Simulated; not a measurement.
# BFGeH5NO: single point from an input written key by key

Wanted for BFGeH5NO: a single point from an input written key by key.

Computed with the Python package of the program. Level of theory: r2SCAN/def2-SVP.

### Step 1. Starting point

Bond lengths: N1–B2 1.499 Å, B2–F3 1.473 Å, B2–O4 1.496 Å, O4–Ge5 1.806 Å, N1–H6 1.065 Å, N1–H7 1.023 Å, Ge5–H8 1.510 Å, Ge5–H9 1.578 Å, Ge5–H10 1.570 Å. Angles: N1–B2–F3 121.2°, N1–B2–O4 115.7°, F3–B2–O4 122.7°, B2–N1–H6 109.2°, B2–N1–H7 111.9°, H6–N1–H7 108.7°, B2–O4–Ge5 102.5°, O4–Ge5–H8 113.0°, O4–Ge5–H9 109.8°, O4–Ge5–H10 110.1°, H8–Ge5–H9 108.9°, H8–Ge5–H10 108.9°, H9–Ge5–H10 105.9°.

No structure file is read: the coordinates are typed or built in the script.

### Step 2. The script

File deck_bfgeh5no.py:

```python
'''BFGeH5NO through the session interface.'''

import logging
import sys

import dft as az
import numpy as np

logging.basicConfig(stream=sys.stdout, format='[%(levelname)s] %(message)s')
logger = logging.getLogger('run')
logger.setLevel(logging.INFO)


def main() -> None:
    deck = {
        'crystal': {
            'periodic': [False, False, False],
            'atoms': [
                {'symbol': 'N', 'position_ang': [0.3604, 1.2059, -1.4958]},
                {'symbol': 'B', 'position_ang': [-0.1957, -0.1372, -1.1292]},
                {'symbol': 'F', 'position_ang': [-1.4114, -0.6608, -1.7754]},
                {'symbol': 'O', 'position_ang': [0.6547, -0.9644, -0.2171]},
                {'symbol': 'Ge', 'position_ang': [-0.1158, -0.687, 1.3928]},
                {'symbol': 'H', 'position_ang': [0.3836, 1.8234, -0.6281]},
                {'symbol': 'H', 'position_ang': [1.3086, 1.1358, -1.8734]},
                {'symbol': 'H', 'position_ang': [-1.5915, -1.0081, 1.4035]},
                {'symbol': 'H', 'position_ang': [0.6057, -1.5642, 2.4879]},
                {'symbol': 'H', 'position_ang': [0.0844, 0.8055, 1.8377]},
            ],
        },
        'basis': {'gaussian': {'orbitals': 'def2-SVP'}},
        'hamiltonian': {'xc': 'r2scan'},
        'output': {'forces': True},
    }
    session = az.Session.from_dict(deck)
    rep = session.plan(threads=1).execute().report

    logger.info(f'E = {rep["free_energy_ev"]:.6f} eV = {rep["free_energy_ev"] / 27.211386246:.7f} Ha')
    print('converged:', rep['converged'], ' doubts:', rep['published_state_doubts'] or 'none')
    symbols = ['N', 'B', 'F', 'O', 'Ge', 'H', 'H', 'H', 'H', 'H']
    state = rep['mean_field']['state']
    logger.info(f'mean field: {state["energy"]["hartree"]:.7f} Ha, <S^2> = {abs(state["spin_squared"]):.4f}, stability: {state.get("stability", {}).get("kind")}')

    forces = np.array(rep['forces_ev_ang'])
    print('largest force', round(float(np.linalg.norm(forces, axis=1).max()), 4), 'eV/A, rms', round(float(np.sqrt((forces ** 2).mean())), 4))
    charges = rep['charge_distribution']
    print('dipole moment', round(4.803205 * float(np.linalg.norm(charges['dipole_moment_e_ang'])), 3), 'D')
    print('Mulliken:', [(s, round(q, 3)) for s, q in zip(symbols, charges['mulliken_charges_e'])])


if __name__ == '__main__':
    main()
```

### Step 3. Launch

Run with:

```
> python deck_bfgeh5no.py
```

Output:

```text
[INFO] E = -63516.459118 eV = -2334.1868196 Ha
converged: True  doubts: none
[INFO] mean field: -2334.1868196 Ha, <S^2> = 0.0000, stability: minimum
largest force 4.4056 eV/A, rms 1.2899
dipole moment 2.643 D
Mulliken: [('N', -0.263), ('B', 0.343), ('F', -0.221), ('O', -0.444), ('Ge', 0.481), ('H', 0.147), ('H', 0.147), ('H', -0.054), ('H', -0.05), ('H', -0.085)]
```

It took 8.2 s on 1 thread of Arm Neoverse V1, shared host; peak memory 0.22 GiB.

Lines on the test bed's own set-up are left out of the output.

### Step 4. Size and end state of the run

From the engine's report, whether the script printed it or not:

```csv
item,value
SCF cycles in all,18
orbitals,113
total energy (eV),-63516.45912
```

### Step 5. Again, from the shell

Run from a file, the same calculation prints its log.

File input.yaml:

```yaml
crystal:
  periodic: [false, false, false]
  atoms:
    - { symbol: "N", position_ang: [0.3604, 1.2059, -1.4958] }
    - { symbol: B, position_ang: [-0.1957, -0.1372, -1.1292] }
    - { symbol: F, position_ang: [-1.4114, -0.6608, -1.7754] }
    - { symbol: O, position_ang: [0.6547, -0.9644, -0.2171] }
    - { symbol: Ge, position_ang: [-0.1158, -0.687, 1.3928] }
    - { symbol: H, position_ang: [0.3836, 1.8234, -0.6281] }
    - { symbol: H, position_ang: [1.3086, 1.1358, -1.8734] }
    - { symbol: H, position_ang: [-1.5915, -1.0081, 1.4035] }
    - { symbol: H, position_ang: [0.6057, -1.5642, 2.4879] }
    - { symbol: H, position_ang: [0.0844, 0.8055, 1.8377] }
basis:
  gaussian: { orbitals: def2-SVP }
hamiltonian:
  xc: r2scan
output:
  forces: true
```

Run with:

```
> dft run input.yaml --threads 1 --pin off --max-ram 4096MiB --backend cpu --events-out ev --progress --plain --runs-dir out
```

Output:

```text
Warning: RAYON_NUM_THREADS=1 ignored (pool sized by the plan → 1); use --threads N
Engine: dft, aarch64-unknown-linux-gnu
Functional definition: r2SCAN
  parameter k0 = 0.174
  parameter k1 = 0.065
  parameter a1 = 4.9479
  exchange = r2scan_x(k0 = k0, k1 = k1, a1 = a1)
  correlation = r2scan_c
1258 factors; their error is unknown
mean field evaluation 1: about -63507.4519 eV, gradient 7.1e1 eV
mean field evaluation 2: about -63474.0134 eV, gradient 1.4e2 eV
mean field evaluation 4: about -63516.2210 eV, gradient 1.3e1 eV
mean field evaluation 8: about -63516.5249 eV, gradient 2.4e-1 eV
mean field evaluation 16: about -63516.4591 eV, gradient 2.3e-4 eV
mean field -63516.45910781 eV, -2334.1868192096 hartree, gradient 3.6e-5 eV, S^2 0.000000; 0 other end points of the search recorded, 0 dependent functions left out
the calculation of the forces begins
reference -63516.45911817 eV, -2334.1868195903 hartree; 33, 33 occupied and 80, 80 virtual orbitals, 1258 factors
Total energy: -63516.45911817 eV, -2334.1868195903 hartree
Atom 0 at     0.360400     1.205900    -1.495800 Å, force    -1.522506    -0.268103     1.287026 eV/Å
Atom 1 at    -0.195700    -0.137200    -1.129200 Å, force     0.800983    -1.258490    -1.036667 eV/Å
Atom 2 at    -1.411400    -0.660800    -1.775400 Å, force     3.531212     1.364063     2.253632 eV/Å
Atom 3 at     0.654700    -0.964400    -0.217100 Å, force    -3.173711     1.478234    -1.721870 eV/Å
Atom 4 at    -0.115800    -0.687000     1.392800 Å, force     0.958882    -0.147025     1.635498 eV/Å
Atom 5 at     0.383600     1.823400    -0.628100 Å, force     0.179391    -0.939841    -1.474737 eV/Å
Atom 6 at     1.308600     1.135800    -1.873400 Å, force    -0.081753    -0.053798     0.330912 eV/Å
Atom 7 at    -1.591500    -1.008100     1.403500 Å, force    -0.456236    -0.118770    -0.235789 eV/Å
Atom 8 at     0.605700    -1.564200     2.487900 Å, force    -0.203340     0.279662    -0.695046 eV/Å
Atom 9 at     0.084400     0.805500     1.837700 Å, force    -0.032922    -0.335932    -0.342958 eV/Å
Dipole moment:     0.245647     0.205655     0.447376 e Å
```

Wall time 7.9 s (1 thread of Arm Neoverse V1, shared host); peak memory 0.16 GiB.

Script and command line differ by 0.000 meV in the energy.

### Step 6. Summary of results

| quantity | value |
| --- | --- |
| total energy | -63516.4591 eV |
| largest force | 4.406 eV/Å |
| dipole moment | 2.64 D |

What this shows: Forces reach 4.41 eV/Å, so the atoms aren't at rest. The geometry is a force-field or estimated start, not a minimum of this method, and the basis set is short of its limit.
